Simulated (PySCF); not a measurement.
# C₂H₁₁NSSi₂: runs on many settings

Which settings matter for C₂H₁₁NSSi₂ (`CN(C)[SiH2]S[SiH3]`), and how do bad ones show?

Programs: PySCF 2.14.0, with density-fitted response routines of our own. Each step states its level of theory. These are calculated values for one molecule in the gas phase, unless marked as measured. Atoms are numbered from 0 throughout.

### Step 1. The starting structure

17 atoms, charge 0, multiplicity 1; geometry from: GFN2-xTB.

Bonds of the start (Å): C0–N1 1.45, N1–C2 1.44, N1–Si3 1.71, Si3–S4 2.15, S4–Si5 2.14, C0–H6 1.10, C0–H7 1.09, C0–H8 1.09, C2–H9 1.09, C2–H10 1.09, C2–H11 1.10, Si3–H12 1.46, Si3–H13 1.46, Si5–H14 1.46, Si5–H15 1.45, Si5–H16 1.46.

### Step 2. Shielding tensors: mPW1PW91/pcSseg-0

The job: settings as JSON, then the geometry in Å.

```
{"job": {"kind": "nmr", "xc": "mPW1PW91", "basis": "pcSseg-0", "pop": true, "scf": {"conv": 1e-08}}, "charge": 0, "multiplicity": 1}
C     -0.980102     0.951901    -0.805879
N     -0.876108    -0.138081     0.137329
C     -2.105540    -0.359171     0.857860
Si     0.249696    -1.419260    -0.036731
S      2.087047    -0.613380    -0.805519
Si     2.762647     0.682896     0.757686
H     -1.767690     0.770489    -1.545752
H     -1.217697     1.877413    -0.273348
H     -0.035112     1.077403    -1.329174
H     -1.957113    -1.131735     1.607865
H     -2.415632     0.563658     1.355429
H     -2.914661    -0.674358     0.188705
H     -0.046737    -2.474279    -1.005435
H      0.467763    -1.942955     1.307957
H      3.007840    -0.112061     1.956073
H      3.981404     1.250222     0.206727
H      1.752996     1.703327     1.014142
```

Level: GIAO mPW1PW91/pcSseg-0 NMR shielding, non-relativistic, gas phase.

Started as:

```bash
$ OMP_NUM_THREADS=1 python probes_run.py task.json out
```

This one command runs all jobs of the session in turn.

Standard output:

```text
final grid: 128104 points
cycle   1  E = -1113.2910390420  dE =  3.321e-01  |g| = 3.697e-01  |ddm| = 3.929e+00
cycle   2  E = -1113.2834046438  dE =  7.634e-03  |g| = 4.305e-01  |ddm| = 1.299e+00
cycle   3  E = -1113.3327788457  dE = -4.937e-02  |g| = 4.813e-02  |ddm| = 7.070e-01
cycle   4  E = -1113.3331936806  dE = -4.148e-04  |g| = 2.252e-02  |ddm| = 8.797e-02
cycle   5  E = -1113.3333109338  dE = -1.173e-04  |g| = 4.705e-03  |ddm| = 3.566e-02
cycle   6  E = -1113.3333172696  dE = -6.336e-06  |g| = 7.498e-04  |ddm| = 9.766e-03
cycle   7  E = -1113.3333174308  dE = -1.613e-07  |g| = 3.015e-04  |ddm| = 1.549e-03
cycle   8  E = -1113.3333174547  dE = -2.386e-08  |g| = 2.405e-05  |ddm| = 3.591e-04
cycle   9  E = -1113.3333174549  dE = -2.065e-10  |g| = 3.682e-06  |ddm| = 5.877e-05
converged SCF energy = -1113.3333174549

GIAO shielding tensors (ppm)
atom      isotropic    diamagn.    paramagn.     s11        s22        s33       span
  0 C      155.916     246.337     -90.420    131.269    141.624    194.855     63.587
  1 N      270.983     329.118     -58.135    234.809    271.797    306.345     71.536
  2 C      152.765     243.482     -90.718    128.528    134.925    194.841     66.313
  3 Si     381.388     879.518    -498.129    295.371    379.442    469.352    173.982
  4 S      904.522    1059.725    -155.202    793.273    947.703    972.591    179.318
  5 Si     435.376     879.707    -444.331    374.390    412.856    518.882    144.492
  6 H       31.340      30.705       0.636     26.680     28.331     39.010     12.329
  7 H       30.971      30.570       0.401     26.863     27.806     38.243     11.380
  8 H       30.094      29.879       0.215     22.803     32.716     34.763     11.961
  9 H       30.860      29.752       1.109     25.272     28.970     38.339     13.066
 10 H       30.666      29.295       1.371     25.752     27.815     38.432     12.680
 11 H       31.035      29.312       1.722     26.291     28.192     38.621     12.331
 12 H       27.662      29.945      -2.284     21.990     25.908     35.088     13.098
 13 H       28.246      30.906      -2.661     23.864     26.579     34.295     10.432
 14 H       29.025      29.692      -0.667     24.771     26.903     35.402     10.631
 15 H       28.824      29.877      -1.053     24.196     26.288     35.989     11.793
 16 H       28.926      29.555      -0.629     23.578     29.138     34.062     10.484
```

Wall time 10 s (1 thread of Arm Neoverse V1, shared host); peak memory 0.56 GiB.

Shifts follow as δ = σ(reference) − σ, with reference shieldings (ppm) from runs at the same level and on the same kind of geometry: ¹H TMS 33.32, ¹³C TMS 195.4, ²⁹Si TMS 345.4, ¹⁵N NH3 267.9. The references are single molecules in the gas phase, so shifts against H2O, NH3, PH3, H3PO4 or CFCl3 are not on the usual liquid scales and can be off by tens of ppm. Atoms listed in one row are averaged.

```csv
atoms,environment,σ (ppm),δ (ppm)
"C0, C2",methyl carbon bonded to N,154.3,41.1
"H12, H13","hydrogen on a silicon bonded to N, S",27.95,5.37
"H14, H15, H16",hydrogen on a silicon bonded to S,28.93,4.39
"H6, H7, H8, H9, H10, H11",hydrogen on a methyl carbon bonded to N,30.83,2.49
N1,"nitrogen bonded to 2 C, Si",271.0,-3.0
Si3,"silicon bonded to N, S, 2 H",381.4,-36.0
Si5,"silicon bonded to S, 3 H",435.4,-89.9
S4,sulfur bonded to 2 Si,905,–
```

The run also stored atomic charges by several schemes (e):

```csv
atoms,Mulliken,IAO,Hirshfeld,ESP fit
"C0, C2",-0.38,-0.31,-0.06,-0.45
N1,-1.05,-0.49,-0.17,-0.23
Si3,0.89,0.69,0.36,0.75
S4,-0.65,-0.41,-0.20,-0.56
Si5,0.40,0.39,0.31,0.49
```

Mayer bond orders: C0–N1 0.86, N1–C2 0.86, N1–Si3 0.72, Si3–S4 0.87, S4–Si5 0.84.

### Step 3. Excited states and response: PBE0/pcSseg-0

The job, as its differences from that of step 2:

```diff
@@ -1,2 +1,2 @@
-{"job": {"kind": "nmr", "xc": "mPW1PW91", "basis": "pcSseg-0", "pop": true, "scf": {"conv": 1e-08}}, "charge": 0, "multiplicity": 1}
+{"job": {"kind": "uv", "xc": "PBE0", "basis": "pcSseg-0", "nstates": 25, "ntriplets": 2, "tda": false, "scf": {"level_shift": 0.2}}, "charge": 0, "multiplicity": 1}
 C     -0.980102     0.951901    -0.805879
```

Method: TDDFT PBE0/pcSseg-0, vertical, gas phase, core orbitals frozen in the response.

Standard output:

```text
final grid: 128104 points
cycle   1  E = -1112.7131289075  dE =  3.479e-01  |g| = 3.956e-01  |ddm| = 3.863e+00
cycle   2  E = -1112.7541335609  dE = -4.100e-02  |g| = 2.601e-01  |ddm| = 1.018e+00
cycle   3  E = -1112.7682761142  dE = -1.414e-02  |g| = 5.240e-02  |ddm| = 2.356e-01
cycle   4  E = -1112.7691851210  dE = -9.090e-04  |g| = 2.084e-02  |ddm| = 1.009e-01
cycle   5  E = -1112.7692805109  dE = -9.539e-05  |g| = 2.972e-03  |ddm| = 2.525e-02
cycle   6  E = -1112.7692838805  dE = -3.370e-06  |g| = 8.892e-04  |ddm| = 7.818e-03
cycle   7  E = -1112.7692842909  dE = -4.104e-07  |g| = 2.315e-04  |ddm| = 2.715e-03
cycle   8  E = -1112.7692843408  dE = -4.983e-08  |g| = 1.154e-04  |ddm| = 1.137e-03
cycle   9  E = -1112.7692843514  dE = -1.066e-08  |g| = 4.454e-05  |ddm| = 4.986e-04
cycle  10  E = -1112.7692843536  dE = -2.159e-09  |g| = 1.583e-05  |ddm| = 2.431e-04
cycle  11  E = -1112.7692843540  dE = -4.111e-10  |g| = 7.359e-06  |ddm| = 1.096e-04
level shift removed, Fock matrix diagonalised once more
converged SCF energy = -1112.7692843540

Static polarisability (au): isotropic 87.135, principal 75.887 82.481 103.038

Singlet excitations
state   eV       nm        f      main configurations
  1   5.4144    229.0   0.02258   H->L 0.95
  2   6.0016    206.6   0.00787   H->L+1 0.94
  3   6.0910    203.6   0.00054   H-1->L 0.99
  4   6.6717    185.8   0.00095   H->L+2 0.67, H->L+3 0.25
  5   6.9400    178.7   0.01856   H-1->L+1 0.89
  6   7.0101    176.9   0.04001   H->L+3 0.66, H->L+2 0.26
  7   7.2990    169.9   0.04025   H-2->L 0.92
  8   7.5392    164.5   0.02181   H-1->L+3 0.66, H-1->L+2 0.23
  9   7.6637    161.8   0.00495   H-1->L+2 0.61, H-1->L+3 0.25, H->L+4 0.08
 10   7.6742    161.6   0.06630   H->L+4 0.70, H->L+6 0.16
 11   7.7543    159.9   0.05214   H->L+5 0.90
 12   7.9649    155.7   0.02114   H->L+6 0.62, H->L+7 0.21, H->L+4 0.10
 13   8.0870    153.3   0.02209   H-2->L+1 0.81, H-3->L 0.09
 14   8.1169    152.7   0.00480   H->L+7 0.73, H->L+6 0.14
 15   8.4968    145.9   0.03055   H-1->L+4 0.47, H-3->L 0.33, H-2->L+3 0.10
 16   8.5897    144.3   0.03149   H-1->L+4 0.37, H-2->L+2 0.23, H-3->L 0.18
 17   8.6669    143.1   0.01298   H-1->L+5 0.61, H-2->L+2 0.26, H-2->L+3 0.09
 18   8.8214    140.5   0.11082   H->L+8 0.72, H->L+9 0.14
 19   8.8701    139.8   0.03202   H-2->L+2 0.24, H-2->L+3 0.21, H-1->L+5 0.20
 20   8.9741    138.2   0.19630   H-2->L+3 0.34, H-1->L+7 0.17, H-3->L 0.13
 21   9.0285    137.3   0.08013   H-1->L+6 0.39, H-1->L+7 0.22
 22   9.0679    136.7   0.07670   H->L+9 0.55, H->L+8 0.16, H->L+10 0.12
 23   9.2210    134.5   0.01368   H->L+10 0.80, H->L+9 0.14
 24   9.2710    133.7   0.07580   H-4->L 0.60, H-1->L+6 0.11
 25   9.3206    133.0   0.05446   H-1->L+7 0.43, H-1->L+6 0.33

Triplet excitations (Tamm-Dancoff, eV): 5.2342 5.6267
```

Run time: 15 s. Hardware: 1 thread of Arm Neoverse V1, shared host; peak memory 0.57 GiB.

The orbitals next to the gap, with their largest atomic shares:

```csv
orbital,eV,atoms
HOMO−3,-9.73,"S4 31 %, Si3 18 %, Si5 18 %"
HOMO−2,-8.44,"S4 72 %, Si5 6 %, Si3 6 %"
HOMO−1,-7.42,"S4 84 %, H14 4 %"
HOMO,-6.44,"N1 68 %, H12 6 %, H6 5 %"
LUMO,0.07,"Si5 46 %, S4 28 %, Si3 20 %"
LUMO+1,0.83,"Si3 40 %, Si5 17 %, S4 11 %"
LUMO+2,1.46,"Si5 31 %, Si3 19 %, H16 16 %"
```

With each of the 25 states as a Gaussian band of 0.4 eV half-width at 1/e, the curve within the window shown has maxima at 228 nm (ε 960), 161 nm (ε 7,400), 138 nm (ε 23,000) L/(mol cm). Beyond the last state computed it falls off for lack of states. The curve at chosen wavelengths:

```tsv
nm	ε (L/mol/cm)
129	4422
134	17294
139	23092
144	13498
149	5802
155	5631
160	7294
165	6875
170	5398
175	4200
180	2990
185	1703
190	785
196	369
201	360
206	440
211	545
216	686
221	843
226	947
231	930
237	755
242	546
247	350
252	202
257	106
```

Ground-state properties from the same run:

```csv
property,computed
dipole moment (D),2.83
polarisability (Å³),12.91
HOMO–LUMO gap (eV),6.51
−ε(HOMO) (eV),6.44
```

### Step 4. Spin-spin couplings: PBE0/6-31G*

The job: settings as JSON, then the geometry in Å.

```
{"job": {"kind": "j", "xc": "PBE0", "basis": "6-31G*", "scf": {"max_cycle": 70}}, "charge": 0, "multiplicity": 1}
C     -0.882092     0.856711    -0.725291
N     -0.788497    -0.124273     0.123596
C     -1.894986    -0.323254     0.772074
Si     0.224726    -1.277334    -0.033058
S      1.878342    -0.552042    -0.724967
Si     2.486382     0.614606     0.681917
H     -1.590921     0.693440    -1.391177
H     -1.095927     1.689672    -0.246013
H     -0.031601     0.969663    -1.196257
H     -1.761402    -1.018561     1.447079
H     -2.174069     0.507292     1.219886
H     -2.623195    -0.606922     0.169835
H     -0.042063    -2.226851    -0.904892
H      0.420987    -1.748660     1.177161
H      2.707056    -0.100855     1.760466
H      3.583264     1.125200     0.186054
H      1.577696     1.532994     0.912728
```

Level: PBE0/6-31G* indirect spin-spin coupling, non-relativistic, gas phase.

Standard output:

```text
final grid: 128104 points
cycle   1  E = -1113.8900445883  dE =  2.293e+00  |g| = 4.980e-01  |ddm| = 3.897e+00
cycle   2  E = -1113.8755645218  dE =  1.448e-02  |g| = 5.716e-01  |ddm| = 1.297e+00
cycle   3  E = -1113.9508594800  dE = -7.529e-02  |g| = 7.373e-02  |ddm| = 7.540e-01
cycle   4  E = -1113.9519441436  dE = -1.085e-03  |g| = 1.925e-02  |ddm| = 9.283e-02
cycle   5  E = -1113.9520333803  dE = -8.924e-05  |g| = 3.565e-03  |ddm| = 2.506e-02
cycle   6  E = -1113.9520364165  dE = -3.036e-06  |g| = 7.252e-04  |ddm| = 5.279e-03
cycle   7  E = -1113.9520365601  dE = -1.436e-07  |g| = 1.343e-04  |ddm| = 1.197e-03
cycle   8  E = -1113.9520365653  dE = -5.202e-09  |g| = 2.804e-05  |ddm| = 2.147e-04
cycle   9  E = -1113.9520365655  dE = -2.183e-10  |g| = 7.717e-06  |ddm| = 4.931e-05
converged SCF energy = -1113.9520365655

Indirect spin-spin couplings (Hz)
  i      j    bonds     total        FC       PSO       DSO        SD
  0 C    1 N    1    -19.939   -19.522     0.154    -0.169    -0.403
  0 C    2 C    2     -2.139    -1.914    -0.208    -0.017         -
  0 C    3 Si   2     -3.801    -4.107     0.251     0.021     0.034
  0 C    4 S    3      1.020     1.138    -0.127     0.009         -
  0 C    6 H    1    133.037   131.064     0.491     1.483         -
  0 C    7 H    1    132.446   130.511     0.448     1.487         -
  0 C    8 H    1    126.507   124.536     0.374     1.598         -
  0 C    9 H    3     10.387    10.705     0.428    -0.746         -
  0 C   10 H    3      4.474     4.460    -0.057     0.071         -
  0 C   11 H    3      2.337     2.351     0.009    -0.023         -
  0 C   12 H    3     -0.662    -0.525     0.126    -0.263         -
  0 C   13 H    3      1.548     1.940     0.237    -0.628         -
  0 C   14 H    5     -0.199    -0.032     0.084    -0.252         -
  0 C   15 H    5     -0.190    -0.014     0.032    -0.207         -
  0 C   16 H    5      0.373     0.080    -0.109     0.402         -
  1 N    2 C    1    -19.278   -18.780     0.082    -0.163    -0.416
  1 N    3 Si   1     37.423    39.836    -2.730     0.092     0.224
  1 N    4 S    2     -0.316    -0.371     0.074    -0.002    -0.018
  1 N    5 Si   3      0.380     0.398    -0.027     0.012    -0.002
  1 N    6 H    2      0.556     0.840    -0.279     0.002    -0.008
  1 N    7 H    2      0.431     0.724    -0.243    -0.026    -0.024
  1 N    8 H    2      0.076     0.391    -0.214    -0.073    -0.029
  1 N    9 H    2     -0.411    -0.146    -0.218    -0.027    -0.020
  1 N   10 H    2      0.497     0.802    -0.266    -0.009    -0.031
  1 N   11 H    2      0.260     0.563    -0.314     0.012    -0.001
  1 N   12 H    2     -2.458    -2.586    -0.005     0.153    -0.021
  1 N   13 H    2     -4.130    -4.263     0.104     0.013     0.016
  1 N   15 H    4      0.212     0.098    -0.015     0.127     0.002
  1 N   16 H    4     -0.228    -0.099     0.072    -0.206     0.005
  2 C    3 Si   2     -5.397    -5.555     0.102     0.018     0.038
  2 C    4 S    3     -0.107     0.013    -0.089    -0.030         -
  2 C    6 H    3      3.001     2.986     0.003     0.012         -
  2 C    7 H    3      4.183     4.180    -0.017     0.020         -
  2 C    8 H    3     10.742    11.018     0.440    -0.716         -
  2 C    9 H    1    123.932   121.943     0.530     1.460         -
  2 C   10 H    1    133.360   131.530     0.407     1.424         -
  2 C   11 H    1    133.270   131.381     0.460     1.428         -
  2 C   12 H    3     -0.599    -0.448     0.092    -0.244         -
  2 C   13 H    3      2.341     2.289    -0.017     0.069         -
  3 Si   4 S    1      3.484     0.492     4.070    -0.034    -1.044
  3 Si   5 Si   2     -1.459    -1.288    -0.085     0.000    -0.087
  3 Si   6 H    3      0.199    -0.052     0.072     0.195    -0.017
  3 Si   7 H    3     -7.051    -7.259    -0.130     0.400    -0.061
  3 Si   8 H    3     -4.775    -5.022     0.373    -0.176     0.049
  3 Si   9 H    3     -5.724    -5.863     0.306    -0.185     0.017
  3 Si  10 H    3     -7.907    -8.096    -0.172     0.411    -0.049
  3 Si  11 H    3      0.135    -0.045     0.029     0.162    -0.011
  3 Si  12 H    1   -164.913  -165.114     1.863    -0.697    -0.965
  3 Si  13 H    1   -170.152  -170.514     2.059    -0.738    -0.959
  3 Si  14 H    3     -2.192    -2.320     0.135    -0.066     0.060
  3 Si  15 H    3     -8.448    -8.809    -0.019     0.398    -0.018
  3 Si  16 H    3     -1.931    -2.131     0.207    -0.040     0.033
  4 S    5 Si   1      5.261     3.232     3.278    -0.024    -1.224
  4 S    7 H    4      0.523     0.539     0.043    -0.059         -
  4 S    9 H    4      0.276     0.363     0.015    -0.103         -
  4 S   12 H    2      9.555     9.751    -0.177    -0.019         -
  4 S   13 H    2      0.555     0.710    -0.092    -0.062         -
  4 S   14 H    2      1.261     1.243     0.089    -0.070         -
  4 S   15 H    2      6.759     6.752     0.046    -0.040         -
  4 S   16 H    2      1.178     1.106     0.140    -0.067         -
  5 Si   6 H    5      0.151     0.029    -0.133     0.237     0.019
  5 Si   8 H    5     -0.155    -0.121     0.122    -0.202     0.046
  5 Si  11 H    5     -0.270    -0.398    -0.126     0.240     0.014
  5 Si  12 H    3     -6.279    -6.609    -0.070     0.419    -0.019
  5 Si  13 H    3     -3.997    -4.043     0.083    -0.090     0.052
  5 Si  14 H    1   -173.652  -174.172     1.965    -0.461    -0.983
  5 Si  15 H    1   -170.956  -171.434     1.919    -0.444    -0.998
  5 Si  16 H    1   -170.955  -171.383     1.900    -0.493    -0.979
  6 H    7 H    2    -15.471   -14.449     1.757    -2.779         -
  6 H    8 H    2    -16.407   -15.559     1.658    -2.506         -
  6 H    9 H    4     -1.012    -0.105     1.549    -2.456         -
  6 H   10 H    4      2.184     2.478     0.329    -0.623         -
  6 H   11 H    4      0.802     0.131    -1.272     1.943         -
  6 H   12 H    4      1.069     1.159     0.011    -0.101         -
  6 H   13 H    4     -1.469    -0.081     1.092    -2.480         -
  6 H   14 H    6     -0.799     0.047     0.689    -1.535         -
  6 H   15 H    6     -0.788    -0.038     0.520    -1.269         -
  7 H    8 H    2    -16.699   -15.787     1.630    -2.543         -
  7 H    9 H    4     -0.607     0.205     1.432    -2.244         -
  7 H   10 H    4      1.167     0.300    -1.531     2.397         -
  7 H   11 H    4      1.677     2.102     0.596    -1.021         -
  7 H   12 H    4     -0.357     0.787     1.179    -2.323         -
  7 H   13 H    4     -1.297    -0.402     0.928    -1.824         -
  7 H   14 H    6     -0.421     0.161     0.208    -0.790         -
  7 H   15 H    6     -0.633    -0.036     0.141    -0.737         -
  7 H   16 H    6      1.345     0.098    -0.777     2.025         -
  8 H    9 H    4      1.241     2.157     1.837    -2.753         -
  8 H   10 H    4     -0.246     0.497     1.466    -2.209         -
  8 H   11 H    4     -0.892    -0.119     1.459    -2.232         -
  8 H   12 H    4     -0.513     0.028     0.019    -0.560         -
  8 H   13 H    4     -0.737     0.872     0.626    -2.235         -
  8 H   14 H    6     -1.076    -0.078     0.118    -1.117         -
  8 H   15 H    6     -0.376    -0.024    -0.265    -0.086         -
  8 H   16 H    6      1.501     0.078    -1.026     2.448         -
  9 H   10 H    2    -16.958   -15.717     1.748    -2.989         -
  9 H   11 H    2    -16.176   -15.051     1.775    -2.900         -
  9 H   12 H    4     -0.342     0.200     0.004    -0.546         -
  9 H   13 H    4      1.016    -0.479    -1.297     2.791         -
  9 H   15 H    6     -0.908    -0.006     0.378    -1.280         -
 10 H   11 H    2    -15.421   -14.288     1.774    -2.907         -
 10 H   12 H    4     -1.523    -0.413     1.170    -2.280         -
 10 H   13 H    4      0.592     0.954     0.683    -1.045         -
 10 H   14 H    6     -0.177     0.008     0.160    -0.345         -
 10 H   15 H    6     -0.543     0.180     0.328    -1.052         -
 10 H   16 H    6      0.735     0.189    -0.174     0.719         -
 11 H   12 H    4      0.480     0.482    -0.089     0.086         -
 11 H   13 H    4     -0.493     0.137     0.722    -1.352         -
 11 H   14 H    6     -0.530    -0.008     0.584    -1.106         -
 11 H   15 H    6     -0.701     0.124     0.562    -1.387         -
 12 H   13 H    2      5.985     8.565     0.064    -2.644         -
 12 H   14 H    4     -1.387    -0.172     0.296    -1.511         -
 12 H   15 H    4      0.180     1.656     0.456    -1.931         -
 12 H   16 H    4     -2.055    -0.574     0.471    -1.952         -
 13 H   14 H    4      1.310    -0.024    -0.627     1.961         -
 13 H   15 H    4     -1.495    -0.088     0.297    -1.705         -
 14 H   15 H    2     -4.815    -1.993     0.331    -3.153         -
 14 H   16 H    2     -0.951     1.580     0.185    -2.716         -
 15 H   16 H    2     -4.638    -1.899     0.249    -2.988         -
```

It took 26 s on 1 thread of Arm Neoverse V1, shared host; peak memory 0.75 GiB.

All coordinates were scaled by 0.9, so these values belong to a distorted geometry and are kept out of the summary. Its HOMO lies at -6.44 eV, against -6.48 eV in step 2 (mPW1PW91/pcSseg-0), a different level, so the two don't compare directly.

(Part 1 of 2 ends here.)
